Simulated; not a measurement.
# InSe: the cost of one run

Computed with an electronic-structure code (DFT PBE+D3(BJ), scalar-relativistic, plane waves, PAW, unless a step's input says otherwise).

The COD entry that gives the cell may itself be a prediction, so a difference from it is no test against experiment.

## 1. The structure to begin with

It takes space group R3m (No. 160, trigonal). The conventional cell has a = 4.000 Å, b = 4.000 Å, c = 24.950 Å, α = 90.00°, β = 90.00°, γ = 120.00°. In (site symmetry 3m) has 3 Se at 2.64 Å and 1 In at 2.80 Å as nearest neighbours. Se (site symmetry 3m) has 3 In at 2.64 Å as nearest neighbours.

As a file:

```xyz
4
Lattice="2.0000 1.1547 8.3167 -2.0000 1.1547 8.3167 0.0000 -2.3094 8.3167" Properties=species:S:1:pos:R:3 pbc="T T T"
In    0.0000    0.0000    0.0000
In    0.0000    0.0000    2.7994
Se    0.0000    0.0000   15.3567
Se    0.0000    0.0000   20.7085
```

The structure comes from the Crystallography Open Database.

## 8. Setting up the map

Atoms count from 1 in the order of the input.

The upper layer of a bilayer is slid over the lower one; relaxed at each slide: the heights of all atoms; the origin of the map has Se5 above Se4.

The axes are (1) slide of the upper layer along the first cell vector, from Se5 above Se4: 9 values from 0.000 to 0.889, periodic; (2) slide of the upper layer along the second cell vector, from Se5 above Se4: 9 values from 0.000 to 0.889, periodic.

Relaxed at each point: the heights of all atoms. Points are written as (first, second).

The two vectors of the plane (Å): (4.027, 0.000, 0.000); (-2.013, 3.487, 0.000).

(The set-up runs are not shown.)

## 9. The run at (2/9, 4/9) of the map's two axes

input.yaml reads:

```yaml
crystal:
  lattice:
    - [4.0266404825, 0.0, 0.0]
    - [-2.0133202413, 3.4871729498, 0.0]
    - [0.0, 0.0, 28.2710567674]
  atoms:
    - { symbol: Se, position: [0.0, 0.0, 0.159173392] }
    - { symbol: In, position: [0.6666666667, 0.3333333333, 0.2049760384] }
    - { symbol: In, position: [0.6666666667, 0.3333333333, 0.3038217701] }
    - { symbol: Se, position: [0.0, 0.0, 0.3495642603] }
    - { symbol: Se, position: [0.2222222222, 0.4444444444, 0.4674964829] }
    - { symbol: In, position: [0.8888888889, 0.7777777778, 0.5132385343] }
    - { symbol: In, position: [0.8888888889, 0.7777777778, 0.6120789262] }
    - { symbol: Se, position: [0.2222222222, 0.4444444444, 0.6578801229] }
basis:
  ecutwfc: 420
kpoints:
  mp_grid: { grid: [9, 9, 1] }
hamiltonian:
  xc: pbe
  dispersion: d3bj
scf:
  occupations: { method: gaussian, width: 0.05 }
output:
  forces: true
  eigenvalues: true
relax:
  adjacent_minimum: "off"
  f_tol: 0.003
  max_steps: 20
  constraints: [{ site: 0 }, { sites: [1, 2, 3, 4, 5, 6, 7], fix: xy }]
efield:
  axis: 3
  dipole_correction: true
  ramp_width: 0.04
```

Command:

```bash
> dft run input.yaml --threads 4 --pin off --max-ram 12288MiB --backend cpu --events-out ev --progress --plain --runs-dir out
```

**Question.** How long does this run take on 4 threads of Intel Xeon Platinum 8175M at 2.50GHz (Skylake/Cascade Lake), shared host, and how much memory does it need?

About 84 s, with a peak of 1.3 GiB.
